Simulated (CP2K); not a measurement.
# IPEA1-xTB run of CH9BOSi2 (SMILES CBO[SiH2][SiH3])

What is the vertical electron affinity of CH9BOSi2 at IPEA1-xTB? 

Program for the calculation: CP2K 2026.2.

2 further runs of the same task are left out: 2 that didn't finish.

## Step 1: The molecule

CH9BOSi2: 14 atoms, total charge 0, spin state singlet. As SMILES, `CBO[SiH2][SiH3]`. Geometry: a rough force-field guess. This is one conformer, not always the lowest.

Bond lengths: C1–B2 1.521 Å, B2–O3 1.443 Å, O3–Si4 1.738 Å, Si4–Si5 2.267 Å, C1–H6 1.161 Å, C1–H7 1.115 Å, C1–H8 1.103 Å, B2–H9 1.179 Å, Si4–H10 1.395 Å, Si4–H11 1.503 Å, Si5–H12 1.498 Å, Si5–H13 1.519 Å, Si5–H14 1.426 Å. Some angles: C1–B2–O3 120.1°, B2–O3–Si4 110.0°, O3–Si4–Si5 108.2°, C1–B2–H9 119.2°, O3–B2–H9 120.4°, B2–C1–H6 112.6°, B2–C1–H7 112.1°, B2–C1–H8 111.9°, O3–Si4–H10 111.6°, O3–Si4–H11 107.7°.

## Step 2: Energy and gradient at IPEA1-xTB

File molecule.xyz:

```xyz
14

C     -1.518800     0.056500     1.375800
B     -0.241200    -0.762600     1.483700
O      1.034400    -0.153900     1.193400
Si     1.516900    -0.530900    -0.433500
Si     0.461200     0.903700    -1.835400
H     -1.322000     1.148500     1.034500
H     -2.045000     0.143500     2.355100
H     -2.205600    -0.352100     0.615100
H     -0.294000    -1.854500     1.924000
H      2.900000    -0.441100    -0.592500
H      1.024500    -1.915900    -0.748100
H      0.887900     2.285500    -1.445700
H     -1.050200     0.815700    -1.715200
H      0.839100     0.628600    -3.182600
```

File molecule.inp:

```
&FORCE_EVAL
  METHOD QUICKSTEP
  &DFT
    CHARGE 0
    MULTIPLICITY 1
    ! Quickstep
    &QS
      METHOD XTB
      EPS_DEFAULT 1.0E-10
      &XTB
        GFN_TYPE TBLITE
        &TBLITE
          METHOD IPEA1
        &END TBLITE
        CHECK_ATOMIC_CHARGES F
      &END XTB
    &END QS
    &POISSON
      PERIODIC NONE
      POISSON_SOLVER ANALYTIC
    &END POISSON
    ! self-consistent field
    &SCF
      SCF_GUESS ATOMIC
      EPS_SCF 1.0E-06
      MAX_SCF 150
      ADDED_MOS 8
      &DIAGONALIZATION
        ALGORITHM STANDARD
      &END DIAGONALIZATION
      &MIXING
        METHOD DIRECT_P_MIXING
        ALPHA 0.4
      &END MIXING
      &SMEAR ON
        METHOD FERMI_DIRAC
        ELECTRONIC_TEMPERATURE [K] 300
      &END SMEAR
    &END SCF
    ! extra output
    &PRINT
      &MOMENTS
        PERIODIC F
        REFERENCE COM
        MAX_MOMENT 1
      &END MOMENTS
      &MO ON
        ENERGIES T
        OCCUPATION_NUMBERS T
        NDIGITS 6
        &EACH
          QS_SCF 0
        &END EACH
        ADD_LAST NUMERIC
      &END MO
      &HIRSHFELD OFF
      &END HIRSHFELD
    &END PRINT
  &END DFT
  &SUBSYS
    ! box in angstrom
    &CELL
      ABC [angstrom] 15.1 14.2 15.5
      PERIODIC NONE
    &END CELL
    &TOPOLOGY
      COORD_FILE_NAME molecule.xyz
      COORD_FILE_FORMAT XYZ
      &CENTER_COORDINATES
      &END CENTER_COORDINATES
    &END TOPOLOGY
  &END SUBSYS
  ! extra output
  &PRINT
    &FORCES ON
    &END FORCES
  &END PRINT
&END FORCE_EVAL

&GLOBAL
  PROJECT molecule
  RUN_TYPE ENERGY_FORCE
  PRINT_LEVEL MEDIUM
&END GLOBAL
```

On the command line:

```console
OMP_NUM_THREADS=1 cp2k.psmp -i molecule.inp -o molecule.out
```

What it wrote:

```text
CP2K| version string:                                       CP2K version 2026.2
 CP2K| Input file name                                              molecule.inp

 GLOBAL| Basis set file name                                           BASIS_SET
 GLOBAL| Potential file name                                           POTENTIAL
 GLOBAL| Coordinate file name                                       molecule.xyz
 GLOBAL| Method name                                                        CP2K
 GLOBAL| Project name                                                   molecule
 GLOBAL| Run type                                                   ENERGY_FORCE
 GLOBAL| FFT library                                                       FFTW3
 GLOBAL| Diagonalization library                                       ScaLAPACK
 GLOBAL| Global print level                                               MEDIUM
 GLOBAL| Total number of message passing processes                             1
 GLOBAL| Number of threads for this process                                    1
 GLOBAL| CPU model name                                                  UNKNOWN

 CELL| Volume [angstrom^3]:                                          3323.510000
 CELL| Vector a [angstrom]:      15.100     0.000     0.000   |a| =    15.100000
 CELL| Vector b [angstrom]:       0.000    14.200     0.000   |b| =    14.200000
 CELL| Vector c [angstrom]:       0.000     0.000    15.500   |c| =    15.500000
 CELL| Angle (b,c), alpha [degree]:                                    90.000000
 CELL| Angle (a,c), beta  [degree]:                                    90.000000
 CELL| Angle (a,b), gamma [degree]:                                    90.000000
 CELL| Numerically orthorhombic:                                             YES
 CELL| Periodicity                                                          NONE

 GENERATE|  Preliminary Number of Bonds generated:                             0
 GENERATE|  Achieved consistency in connectivity generation.

                  #####   #####        #     #   #     #       #
                 #     # #     #      #    ##### #     #   # #####  ####
                 #     # #           #       #   ###   #       #   #    #
                 #     #  #####     #        #   #  #  #   #   #   ######
                 #   # #       #   #         #   #   # #   #   #   #
                 #    #  #     #  #          #   #  #  # # #   #    #   #
                  #### #  #####  #           #   ###   ##  #   #     ###

                                   IPEA1-xTB
                                 Version 0.0

 xTB| Parameter file                                             xTB1_parameters
 xTB| Basis expansion STO-NG                                                   6
 xTB| Basis expansion STO-NG for Hydrogen                                      4
 xTB| Repulsive pair potential accuracy                               0.1000E-09
 xTB| Repulsive enhancement factor                                      0.000000
 xTB| Halogen interaction potential                                            T
 xTB| Halogen interaction potential cutoff radius                         20.000
 xTB| Nonbonded interactions                                                   F
 xTB| vdW potential type:                                              DFTD3(BJ)
 xTB| D3 Dispersion: Parameter                                         dftd3.dat
 xTB| Huckel constants ks kp kd                        1.850     2.250     2.000
 xTB| Huckel constants ksp k2sh                                  2.080     2.850
 xTB| Mataga-Nishimoto exponent                                            2.000
 xTB| Repulsion potential exponent                                         1.500
 xTB| Coordination number scaling kcn(s) kcn(p) kc     0.006    -0.003    -0.005
 xTB| Electronegativity scaling                                           -0.007
 xTB| Halogen potential scaling kxr kx2                          1.300     0.440
 xTB| SCC mixer:                                                       AUTO
 xTB| tblite accuracy:                                                 1.000E+00
 xTB| tblite SCC mixer damping:                                            0.400
 xTB| tblite SCC mixer iterations:                                           250
 xTB| tblite SCC mixer memory:                                               250
 xTB| tblite SCC mixer solver:                                         GVD
 xTB| tblite SCC mixer omega0:                                         1.000E-02
 xTB| tblite SCC mixer min weight:                                     1.000E+00
 xTB| tblite SCC mixer max weight:                                     1.000E+05
 xTB| tblite SCC mixer weight factor:                                  1.000E-02

 ATOMIC KIND INFORMATION

  1. Atomic kind: C                                     Number of atoms:       1

     Orbital Basis Set                                                 C _STO-9G

       Number of orbital shell sets:                                           3
       Number of orbital shells:                                               3
       Number of primitive Cartesian functions:                               21
       Number of Cartesian basis functions:                                    5
       Number of spherical basis functions:                                    5
       Norm type:                                                              3

     AE Potential information for                                         Carbon
       Gaussian exponent of the core charge distribution:               3.373250
       Electronic configuration (s p d ...):                       2   2   0   0

[... 114 lines left out ...]
 PW_GRID| Volume element (a.u.^3)   6.645         Volume (a.u.^3)     22428.1575
 PW_GRID| Grid span                                                    FULLSPACE

 POISSON| Solver                                                        ANALYTIC
 POISSON| Periodicity                                                       NONE

 Extrapolation method: initial_guess

 Number of electrons:                                                         30
 Number of occupied orbitals:                                                 15
 Number of molecular orbitals:                                                51

 Number of orbital functions:                                                 51
 Number of independent orbital functions:                                     51

 SCF WAVEFUNCTION OPTIMIZATION

  Step     Update method      Time    Convergence         Total energy    Change
  ------------------------------------------------------------------------------
     1 TBLite/Diag 0.40E+00    0.0     1.14114755       -16.2827838302 -1.63E+01
     2 TBLite/Diag 0.40E+00    0.0     1.36837054       -15.3431319434  9.40E-01
     3 TBLite/Diag 0.40E+00    0.0     0.65241630       -17.4515886798 -2.11E+00
     4 TBLite/Diag 0.40E+00    0.0     0.08469102       -17.6314203914 -1.80E-01
     5 TBLite/Diag 0.40E+00    0.0     0.03457416       -17.6692624422 -3.78E-02
     6 TBLite/Diag 0.40E+00    0.0     0.07944828       -17.7011750653 -3.19E-02
     7 TBLite/Diag 0.40E+00    0.0     0.00578930       -17.7012900284 -1.15E-04
     8 TBLite/Diag 0.40E+00    0.0     0.00322628       -17.7012790305  1.10E-05
     9 TBLite/Diag 0.40E+00    0.0     0.00197650       -17.7012959875 -1.70E-05
    10 TBLite/Diag 0.40E+00    0.0     0.00007820       -17.7012960382 -5.06E-08
    11 TBLite/Diag 0.40E+00    0.0     0.00003871       -17.7012960227  1.55E-08
    12 TBLite/Diag 0.40E+00    0.0     0.00011627       -17.7012960350 -1.23E-08
    13 TBLite/Diag 0.40E+00    0.0     0.00004850       -17.7012960430 -7.93E-09
    14 TBLite/Diag 0.40E+00    0.0     0.00000368       -17.7012960430 -5.11E-11
    15 TBLite/Diag 0.40E+00    0.0     0.00000015       -17.7012960430  2.13E-13

  *** SCF run converged in    15 steps ***

  Core Hamiltonian energy:                                    -17.92652388012419
  Repulsive potential energy:                                   0.20361021711950
  Electrostatic energy:                                         0.02693266794798
  Self-consistent dispersion energy:                            0.00000000000000
  Non-self consistent dispersion energy:                       -0.00531504795161
  Correction for halogen bonding:                               0.00000000000000
  Electronic entropic energy:                                  -0.00000000000000
  Fermi energy:                                                -0.32065583754468

  Total energy:                                               -17.70129604300832
  Total energy (extrapolated to T->0):                        -17.70129604300832

 MULLIKEN POPULATION ANALYSIS

  # Atom   Element   Kind        Atomic population                    Net charge
       1     C          1                 4.087426                     -0.087426
       2     B          2                 2.948187                      0.051813
       3     O          3                 6.243343                     -0.243343
[... 10 lines of this table left out ...]
      14     H          5                 1.032336                     -0.032336
 # Total charge                          30.000000                      0.000000

 TB_DIPOLE| Dipole type                                             non-periodic
 TB_DIPOLE| Ref. Point [Bohr]      14.51893975      13.08424913      15.17603092
 TB_DIPOLE| Moment [a.u.]          -0.28760153      -0.09332982      -0.29512452
 TB_DIPOLE| Moment [Debye]         -0.73101010      -0.23722073      -0.75013165
 TB_DIPOLE| Derivative [a.u.]       0.00000000       0.00000000       0.00000000

 MO| EIGENVALUES AND OCCUPATION NUMBERS
 MO|
 MO|  Index      Eigenvalue [a.u.]        Eigenvalue [eV]             Occupation
 MO|      1              -1.013227             -27.571302               2.000000
 MO|      2              -0.796320             -21.668956               2.000000
 MO|      3              -0.728120             -19.813156               2.000000
[... 47 lines of this table left out ...]
 MO|     51              20.473855             557.121918               0.000000
 MO| Sum:                                                              30.000000
 MO| E(Fermi):           -0.320656 a.u.         -8.725489 eV
 MO| Band gap:            0.135142 a.u.          3.677407 eV

 ENERGY| Total FORCE_EVAL ( QS ) energy [hartree]            -17.701296043008316

 FORCES| Atomic forces [hartree/bohr]
 FORCES|   Atom     x               y               z               |f|
 FORCES|      1 -2.50195898E-02  7.24796010E-02 -1.15513352E-02   7.75416391E-02
 FORCES|      2  6.91243859E-02  9.54389967E-03  1.08546847E-02   7.06193382E-02
 FORCES|      3 -3.61263188E-02 -4.60181061E-02 -4.53936317E-02   7.40497049E-02
[... 11 lines of this table left out ...]
 FORCES| Sum    -1.16660154E-16  3.55618313E-16  1.90819582E-17
 FORCES| Total atomic force                                       3.74750713E-16

 MEMORY| Estimated peak process memory [MiB]                                 144

 -------------------------------------------------------------------------------
 ----                             MULTIGRID INFO                            ----
 -------------------------------------------------------------------------------
 total grid count     :          8190              cutoff [a.u.]            1.00

 -------------------------------------------------------------------------------
 -                                                                             -
 -                                T I M I N G                                  -
 -                                                                             -
 -------------------------------------------------------------------------------
 SUBROUTINE                       CALLS  ASD         SELF TIME        TOTAL TIME
                                MAXIMUM       AVERAGE  MAXIMUM  AVERAGE  MAXIMUM
 CP2K                                 1  1.0    0.004    0.004    0.089    0.089
 qs_forces                            1  2.0    0.000    0.000    0.070    0.070
 qs_energies                          1  3.0    0.000    0.000    0.056    0.056
 scf_env_do_scf                       1  4.0    0.000    0.000    0.047    0.047
 scf_env_do_scf_inner_loop           15  5.0    0.003    0.003    0.047    0.047
 qs_scf_new_mos                      15  6.0    0.000    0.000    0.038    0.038
 cp_dbcsr_plus_fm_fm_t               17  7.9    0.000    0.000    0.019    0.019
 calculate_dm_sparse                 16  7.0    0.000    0.000    0.019    0.019
 dbcsr_multiply_generic              17  8.9    0.001    0.001    0.014    0.014
 qs_init_subsys                       1  2.0    0.002    0.002    0.011    0.011
 eigensolver                         16  7.0    0.001    0.001    0.010    0.010
 build_tblite_matrices                2  4.0    0.006    0.006    0.010    0.010
 rebuild_ks_matrix                   16  6.8    0.000    0.000    0.010    0.010
 build_tblite_ks_matrix              16  7.8    0.009    0.009    0.010    0.010
 copy_dbcsr_to_fm                    31  7.4    0.000    0.000    0.008    0.008
 -------------------------------------------------------------------------------

 -------------------------------------------------------------------------------
```

It took 0.48 s on 1 thread of Arm Neoverse N1, shared host; peak memory 0.14 GiB.

(Continued in part 2 of 2.)
